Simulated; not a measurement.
# WF5: a trial structure relaxed, part 3 of 3

Where does WF5 go from the start given, CaCu5 type (P6/mmm, No. 191)?

DFT PBE, scalar-relativistic, plane waves, PAW. Earlier steps stand in the parts before.

## 5. Variant: occupations.width 0.005

File input.yaml:

```yaml
crystal:
  lattice:
    - [3.9723643182, 0.0, 0.0]
    - [-1.9861821591, 3.4401684127, 0.0]
    - [0.0, 0.0, 5.0064073186]
  atoms:
    - { symbol: W, position: [0.0, 0.0, 0.0], spin: 2.04 }
    - { symbol: F, position: [0.3333333333, 0.6666666667, 0.0] }
    - { symbol: F, position: [0.6666666667, 0.3333333333, 0.0] }
    - { symbol: F, position: [0.5, 0.0, 0.5], spin: 0.42 }
    - { symbol: F, position: [0.5, 0.5, 0.5], spin: 0.42 }
    - { symbol: F, position: [0.0, 0.5, 0.5], spin: 0.42 }
basis:
  ecutwfc: 420
kpoints:
  mp_grid: { grid: [12, 12, 8] }
hamiltonian:
  xc: pbe
scf:
  occupations: { method: gaussian, width: 0.005 }
output:
  forces: true
  eigenvalues: true
  stress: true
magnetization:
  spin_polarized: true
```

Started as:

```console
> dft run input.yaml --threads 1 --pin off --max-ram 2560MiB --backend cpu --events-out ev --progress --plain --runs-dir out
```

The log of the run:

```text
Warning: RAYON_NUM_THREADS=1 ignored (pool sized by the plan → 1); use --threads N
Engine: dft, x86_64-unknown-linux-gnu
Pseudopotentials: kind: paw
Pseudopotential: W, paw, valence charge 14, recommended cutoff 420 eV (normal), W.paw
Pseudopotential: F, paw, valence charge 7, recommended cutoff 420 eV (normal), F.paw
Functional definition: PBE
  parameter kappa = 0.804
  parameter beta = 0.06672455060314922
  exchange = pbe_x(kappa = kappa, mu = beta*pi^2/3)
  correlation = pbe_c(beta = beta)
Crystal: 6 atoms, lattice volume = 68.416 Å³
Basis set: ecut = 420 eV, 1385 PW (Γ), exchange–correlation on 54×54×72 points (8 copies of the dense FFT grid, shifted against one another)
Bands: 33, of which v1, the nominal top of the filled ones, is band 25 counted from 1 (24 counted from 0)
Symmetry: 24 space group operations
Space group: P6/mmm (ITA 191), of the structure as read, at distance tolerance 4.1e-5 Å
Magnetic group: BNS 191.233 (UNI 1463), of the structure as read, at distance tolerance 4.1e-5 Å
k-points: 95 of 1152
Non-local potential: W, projectors of the file, l = 0: 3, l = 1: 2, l = 2: 2, l = 3: 1
Non-local potential: F, projectors of the file, l = 0: 2, l = 1: 2, l = 2: 1
PAW form: soft (Blöchl's): semilocal exchange-correlation on the pseudo side does not see the compensation charge
PAW one-centre angular grid: W, 590 points (default); XC on 64 Gauss nodes
PAW one-centre angular grid: F, 110 points (default); XC on 64 Gauss nodes
Initial density: superposition of atomic densities (chi_scale 0.1, normalization cell, long waves kept (reshape's long-wave potential 0.14 eV rms))
Starting moments: Σ|m| = 3.3 μB on 4 of 6 sites
Initial wavefunctions: pseudopotential atomic-orbital guess
Functional: x = pbe(κ = 0.804, μ = 0.2195149727645171), c = pbe(β = 0.06672455060314922)
SCF iter   1: F=—  HF=-14414.719669 eV  |F-HF|=—  |Δ(HF+E_count)|=         —  Δρ=8.67e-2 (↑8.67e-2 ↓4.00e-2)  dr2=5.69e0  dr2_m=1.22e0  M=3.778 μB ∫|m|=3.861 μB  β_m=0.30  ethr=3.10e-3  ⟨swp⟩=6.4  Hψ=24657  notcnv=0
Mixer restart at iter 1: flushing history
preconditioner: auto → Kerker (q_TF=auto, 2.581 Å⁻¹)  [metal: Δε(μ)=0.005 eV  Ē_g=13.314 eV  σ=0.005 eV  W_gap=0.45  n_scr=22 (ndim 8)  ℏωp=28.7 eV  f_vac=0.010  D(μ)=5.49/eV (n_scr^D=60)]
spin=Collinear: Kerker preconditioning applied to the charge; magnetization (m = ρ↑ − ρ↓) channel mixes plain (no charge-response kernel on spin).
SCF iter   2: F=—  HF=-14414.312285 eV  |F-HF|=—  |Δ(HF+E_count)|=   4.07e-1  Δρ=5.14e-2 (↑5.14e-2 ↓2.78e-2)  dr2=2.07e0  dr2_m=4.64e-1  M=3.777 μB ∫|m|=3.883 μB  β_m=0.50  ethr=3.10e-3  ⟨swp⟩=2.3  Hψ=10053  notcnv=0  defer=463
preconditioner: auto → Resta (q_TF=auto, 2.581 Å⁻¹)  ε∞=5.5  [insulator: Δε(μ)=0.007 eV  Ē_g=13.481 eV  σ=0.005 eV  W_gap=0.66  n_scr=22 (ndim 8)  ℏωp=28.7 eV  f_vac=0.011  D(μ)=3.35/eV (n_scr^D=22)  ε∞_Penn≈5.5]
spin=Collinear: Resta preconditioning applied to the charge; magnetization (m = ρ↑ − ρ↓) channel mixes plain (no charge-response kernel on spin).
SCF iter   3: F=—  HF=-14414.349613 eV  |F-HF|=—  |Δ(HF+E_count)|=   3.73e-2  Δρ=1.35e-2 (↑8.90e-3 ↓1.35e-2)  dr2=1.17e-1  dr2_m=3.19e-2  M=3.505 μB ∫|m|=3.638 μB  β_m=0.64  ethr=3.10e-3  ⟨swp⟩=2.3  Hψ=9266  notcnv=0  defer=464
SCF iter   4: F=—  HF=-14414.604821 eV  |F-HF|=—  |Δ(HF+E_count)|=         —  Δρ=7.33e-3 (↑6.59e-3 ↓7.33e-3)  dr2=1.11e-1  dr2_m=1.35e-2  M=3.313 μB ∫|m|=3.453 μB  β_m=0.64  ethr=2.39e-4  ⟨swp⟩=2.4  Hψ=12311  notcnv=0  defer=467
Mixer restart at iter 4: flushing history
SCF iter   5: F=—  HF=-14414.646848 eV  |F-HF|=—  |Δ(HF+E_count)|=   4.20e-2  Δρ=4.22e-3 (↑4.22e-3 ↓2.56e-3)  dr2=2.46e-2  dr2_m=2.95e-3  M=3.333 μB ∫|m|=3.462 μB  β_m=0.76  ethr=2.26e-4  ⟨swp⟩=2.5  Hψ=9777  notcnv=0  defer=467
SCF iter   6: F=—  HF=-14414.642563 eV  |F-HF|=—  |Δ(HF+E_count)|=   4.29e-3  Δρ=2.30e-3 (↑2.27e-3 ↓2.30e-3)  dr2=8.11e-3  dr2_m=1.02e-3  M=3.328 μB ∫|m|=3.456 μB  β_m=0.73  ethr=5.03e-5  ⟨swp⟩=2.6  Hψ=12183  notcnv=0  defer=485
SCF iter   7: F=—  HF=-14414.646195 eV  |F-HF|=—  |Δ(HF+E_count)|=   3.63e-3  Δρ=6.08e-3 (↑6.08e-3 ↓4.89e-3)  dr2=2.05e-3  dr2_m=1.81e-2  M=3.201 μB ∫|m|=3.328 μB  β_m=0.77  ethr=1.65e-5  ⟨swp⟩=2.1  Hψ=10979  notcnv=0  defer=485  recentre
SCF iter   8: F=—  HF=-14414.643508 eV  |F-HF|=—  |Δ(HF+E_count)|=   2.69e-3  Δρ=2.52e-3 (↑2.52e-3 ↓1.59e-3)  dr2=1.45e-3  dr2_m=2.44e-3  M=3.254 μB ∫|m|=3.377 μB  β_m=0.93  ethr=4.19e-6  ⟨swp⟩=2.1  Hψ=9032  notcnv=0  defer=485
SCF iter   9: F=—  HF=-14414.647082 eV  |F-HF|=—  |Δ(HF+E_count)|=   3.57e-3  Δρ=4.70e-3 (↑3.91e-3 ↓4.70e-3)  dr2=1.82e-3  dr2_m=1.13e-2  M=3.159 μB ∫|m|=3.286 μB  β_m=0.79  ethr=2.95e-6  ⟨swp⟩=2.5  Hψ=8972  notcnv=0  defer=485  recentre
SCF iter  10: F=—  HF=-14414.644859 eV  |F-HF|=—  |Δ(HF+E_count)|=   2.22e-3  Δρ=2.54e-3 (↑2.54e-3 ↓2.40e-3)  dr2=2.15e-4  dr2_m=3.71e-3  M=3.193 μB ∫|m|=3.316 μB  β_m=0.84  ethr=2.95e-6  ⟨swp⟩=2.1  Hψ=8841  notcnv=0  defer=485
SCF iter  11: F=—  HF=-14414.646363 eV  |F-HF|=—  |Δ(HF+E_count)|=   1.50e-3  Δρ=3.44e-3 (↑2.68e-3 ↓3.44e-3)  dr2=1.20e-3  dr2_m=5.78e-3  M=3.145 μB ∫|m|=3.270 μB  β_m=0.92  ethr=4.39e-7  ⟨swp⟩=2.0  Hψ=10521  notcnv=0  defer=485
SCF iter  12: F=—  HF=-14414.646341 eV  |F-HF|=—  |Δ(HF+E_count)|=         —  Δρ=3.24e-3 (↑2.23e-3 ↓3.24e-3)  dr2=1.57e-3  dr2_m=4.58e-3  M=3.117 μB ∫|m|=3.243 μB  β_m=0.92  ethr=4.39e-7  ⟨swp⟩=2.0  Hψ=11104  notcnv=0  defer=487
Mixer restart at iter 12: flushing history
SCF iter  13: F=—  HF=-14414.645717 eV  |F-HF|=—  |Δ(HF+E_count)|=   6.23e-4  Δρ=1.37e-3 (↑1.37e-3 ↓5.42e-4)  dr2=3.94e-4  dr2_m=4.85e-4  M=3.113 μB ∫|m|=3.237 μB  β_m=0.96  ethr=4.39e-7  ⟨swp⟩=2.5  Hψ=13005  notcnv=0  defer=491
SCF iter  14: F=—  HF=-14414.646340 eV  |F-HF|=—  |Δ(HF+E_count)|=   6.23e-4  Δρ=1.56e-3 (↑1.10e-3 ↓1.56e-3)  dr2=1.64e-4  dr2_m=1.06e-3  M=3.083 μB ∫|m|=3.228 μB  β_m=0.81  ethr=4.39e-7  ⟨swp⟩=2.0  Hψ=11297  notcnv=0  defer=491
SCF iter  15: F=—  HF=-14414.646200 eV  |F-HF|=—  |Δ(HF+E_count)|=   1.40e-4  Δρ=3.83e-4 (↑2.81e-4 ↓3.83e-4)  dr2=2.87e-4  dr2_m=2.47e-5  M=3.083 μB ∫|m|=3.236 μB  β_m=0.94  ethr=3.35e-7  ⟨swp⟩=2.0  Hψ=11202  notcnv=0  defer=491
SCF iter  16: F=—  HF=-14414.646176 eV  |F-HF|=—  |Δ(HF+E_count)|=   2.46e-5  Δρ=5.34e-4 (↑5.34e-4 ↓2.64e-4)  dr2=1.80e-4  dr2_m=5.71e-5  M=3.083 μB ∫|m|=3.232 μB  β_m=0.75  ethr=3.35e-7  ⟨swp⟩=2.0  Hψ=11289  notcnv=0  defer=491
SCF iter  17: F=—  HF=-14414.646166 eV  |F-HF|=—  |Δ(HF+E_count)|=   9.73e-6  Δρ=1.79e-4 (↑1.79e-4 ↓9.82e-5)  dr2=4.81e-5  dr2_m=2.90e-6  M=3.083 μB ∫|m|=3.232 μB  β_m=0.87  ethr=3.35e-7  ⟨swp⟩=2.1  Hψ=8788  notcnv=0  defer=491
SCF iter  18: F=—  HF=-14414.645868 eV  |F-HF|=—  |Δ(HF+E_count)|=   2.98e-4  Δρ=5.90e-5 (↑5.90e-5 ↓5.41e-5)  dr2=8.21e-7  dr2_m=1.65e-6  M=3.083 μB ∫|m|=3.232 μB  β_m=0.86  ethr=9.81e-8  ⟨swp⟩=2.1  Hψ=10215  notcnv=0  defer=491
SCF iter  19: F=—  HF=-14414.645868 eV  |F-HF|=—  |Δ(HF+E_count)|=   7.01e-8  Δρ=1.91e-5 (↑1.91e-5 ↓6.19e-6)  dr2=1.45e-7  dr2_m=4.97e-8  M=3.083 μB ∫|m|=3.233 μB  β_m=0.93  ethr=1.68e-9  ⟨swp⟩=2.1  Hψ=9819  notcnv=0  defer=491
SCF iter  20: F=—  HF=-14414.645868 eV  |F-HF|=—  |Δ(HF+E_count)|=   1.35e-7  Δρ=2.38e-5 (↑1.99e-5 ↓2.38e-5)  dr2=5.45e-8  dr2_m=2.83e-7  M=3.083 μB ∫|m|=3.233 μB  β_m=0.96  ethr=2.96e-10  ⟨swp⟩=2.0  Hψ=10800  notcnv=0  defer=491
SCF iter  21: F=—  HF=-14414.645868 eV  |F-HF|=—  |Δ(HF+E_count)|=   4.18e-9  Δρ=9.34e-6 (↑6.66e-6 ↓9.34e-6)  dr2=6.86e-8  dr2_m=2.79e-8  M=3.083 μB ∫|m|=3.233 μB  β_m=0.98  ethr=1.11e-10  ⟨swp⟩=2.0  Hψ=10520  notcnv=0  defer=491
SCF iter  22: F=—  HF=-14414.645868 eV  |F-HF|=—  |Δ(HF+E_count)|=   5.73e-9  Δρ=4.04e-6 (↑4.04e-6 ↓6.76e-7)  dr2=8.55e-9  dr2_m=2.61e-9  M=3.083 μB ∫|m|=3.233 μB  β_m=0.99  ethr=1.11e-10  ⟨swp⟩=2.3  Hψ=10416  notcnv=0  defer=491
SCF iter  23: F=-14414.645868 eV  HF=-14414.645868 eV  |F-HF|=2.41e-8  |Δ(HF+E_count)|=   4.65e-9  Δρ=5.23e-6 (↑5.23e-6 ↓2.88e-7)  dr2=2.79e-8  dr2_m=4.11e-9  M=3.083 μB ∫|m|=3.233 μB  ethr=1.75e-11  ⟨swp⟩=6.7  Hψ=23576  notcnv=0
SCF 1 converged in 23 iterations: F = -14414.645868 eV  dr2 = 2.79e-8
SCF converged after 23 iterations
Magnetization: 3.0833 μB (26.0417 up, 22.9583 down)
Absolute magnetization: 3.2422 μB (∫|ρ↑−ρ↓|, with the PAW one-centre terms)
Spin contamination: 0.0756 ħ² per cell (⟨S²⟩ above its minimum at these occupations)
Per-site moments (μB) at R_I (Å): [(1.8622150771567283, 0.9460463134853568), (-0.003367237183199287, 0.9460463134853568), (-0.0033672371831994707, 0.9460463134853568), (0.019150144445064195, 0.819300140634936), (0.01915014444506424, 0.819300140634936), (0.019150144445064146, 0.819300140634936)]
Free energy (F): -14414.645868 eV
Harris-Foulkes:  -14414.645868 eV  (|F-HF|=2.41e-8)
Internal energy: -14414.645727 eV  (E = F + TS)
E sigma→0 (E₀):  -14414.645798 eV
Entropy (-TS):   -0.000141 eV (-0.023 meV/atom)
Fermi energy:    7.051594 eV
--- Per-component energies (eV) ---
  E_band       = -392.921913
  E_kinetic    = 1464.940178
  E_local      = -3525.906692  (includes V_loc(G=0)·N_el)
  E_nonlocal   = 371.432841
  E_hartree    = 1243.166930
  E_xc         = -657.052890
  E_vxc        = -738.544232  (∫ρ·V_xc dr)
  E_paw        = -9561.590858  (= ΣΔE_a)
  E_vpaw       = -451.186753  (= ΣTr[D̂ρ^β])
  E_aug_tail   = 0.010168  (compensation charges beyond the density's cutoff)
  E_ewald      = -3749.645405
  E_smearing   = -0.000141  (= −TS)
  E_closure    = 0.000000  (closes the sum)
  Σ components = -14414.645868   (vs F -14414.645868, Δ=0.00e0)
--- Forces (eV/Å), atoms counted from 1 ---
  atom   1  W      0.00000000     0.00000000     0.00000000
  atom   2  F     -0.00000000     0.00000000     0.00000000
  atom   3  F      0.00000000    -0.00000000     0.00000000
  atom   4  F      0.00000000     0.00000000     0.00000000
  atom   5  F      0.00000000     0.00000000     0.00000000
  atom   6  F      0.00000000    -0.00000000     0.00000000
  max |Σ_I F_I| component: 5.78e-19 eV/Å
--- Stress (GPa, compression-positive) ---
       -0.475113       0.000000       0.000000
       -0.000000      -0.475113       0.000000
        0.000000       0.000000       0.096745
  P = ⅓ Tr σ = -0.2845 GPa (-2.845 kbar)
--- Band table (eV; the first three rows and the last of 190) ---
  k-point 0 ↑: bands = ["-68.7322", "-33.2299", "-33.2299", "-32.6648", "-18.2184", "-16.5875", "-16.5124", "-13.4848", "-13.4848", "-1.5005", "-1.5005", "-0.0364", "0.2820", "1.9669", "1.9669", "2.4720", "2.4720", "2.5406", "3.5900", "5.0332", "5.0332", "6.2609", "6.2609", "6.2982", "7.0734", "7.7538", "7.7538", "8.9924", "9.2591", "9.2591", "15.8343", "19.7091", "19.7091"]
  k-point 1 ↑: bands = ["-68.7322", "-33.2299", "-33.2299", "-32.6648", "-18.2133", "-16.5874", "-16.5196", "-13.4845", "-13.4845", "-1.5059", "-1.5059", "-0.0502", "0.3639", "1.9789", "1.9789", "2.4460", "2.4460", "2.5614", "3.4003", "5.0470", "5.0470", "6.2889", "6.2889", "6.4278", "7.0741", "7.7567", "7.7567", "9.0703", "9.2609", "9.2609", "15.3532", "19.6125", "19.6125"]
  k-point 2 ↑: bands = ["-68.7322", "-33.2299", "-33.2299", "-32.6650", "-18.2009", "-16.5872", "-16.5370", "-13.4840", "-13.4840", "-1.5191", "-1.5191", "-0.0829", "0.5968", "2.0138", "2.0138", "2.3768", "2.3768", "2.6105", "2.9478", "5.0812", "5.0812", "6.3555", "6.3555", "6.6974", "7.0742", "7.7633", "7.7633", "9.2650", "9.2650", "9.2939", "14.3818", "19.3909", "19.3909"]
  k-point 94 ↓: bands = ["-67.4780", "-31.8235", "-31.8235", "-30.4701", "-17.3455", "-17.3455", "-15.1959", "-15.1959", "-13.5454", "-1.6556", "0.7110", "0.7110", "1.6760", "1.6760", "2.6113", "2.8925", "2.9264", "2.9264", "3.7865", "3.7865", "5.0031", "5.5979", "5.5979", "6.6794", "8.5123", "8.5123", "9.1856", "9.1856", "9.6280", "13.3014", "15.9038", "19.0373", "19.0373"]
```

It took 28 s on 1 thread of Intel Xeon 6975P-C (Granite Rapids), shared host; peak memory 0.59 GiB.

| run | ending | energy change | pressure (GPa) | gap (eV) | abs. moment (μB) | force (eV/Å) | cycles | time |
| --- | --- | --- | --- | --- | --- | --- | --- | --- |
| step 4 | converged | 0 | 0.0 | 0.00 | 3.75 | 0.00 | - | 2.1 min |
| variant | converged | -0.1 meV/atom (σ→0) | -0.3 | 0.00 | 3.24 | 0.00 | 23 | 28 s |

Changing the smearing moves the energy by -0.1 meV/atom (σ→0 values), and the absolute moment goes from 3.75 to 3.24 μB.

## 6. Ranking

The summary covers parts 1 to 3.

Formation energies count from the elements, computed with the same settings in runs not shown here.

Rows marked E are candidates relaxed earlier by the same steps.

| candidate | start | space group at the end | atoms | volume (Å³/atom) | energy above the lowest (meV/atom) | gap on the mesh (eV) | formation energy (eV/atom) | largest moment (μB) |
| --- | --- | --- | --- | --- | --- | --- | --- | --- |
| A | CaCu5 type (P6/mmm, No. 191) | P6/mmm | 6 | 11.40 | 0.0 | 0.00 | -0.309 | 1.86 |
| E1 | SrCu5 type (P6/mmm, No. 191) | P6/mmm | 6 | 11.40 | 0.0 | 0.00 | -0.309 | 1.86 |

In words: A and E1 end within 0.1 meV/atom of each other in the same space group, most likely the same structure. Other structures, not tried here, may lie lower. With -0.31 eV/atom the lowest lies under the elements, which doesn't yet make it stable against other compounds of them. The runs treat W without spin-orbit coupling. 
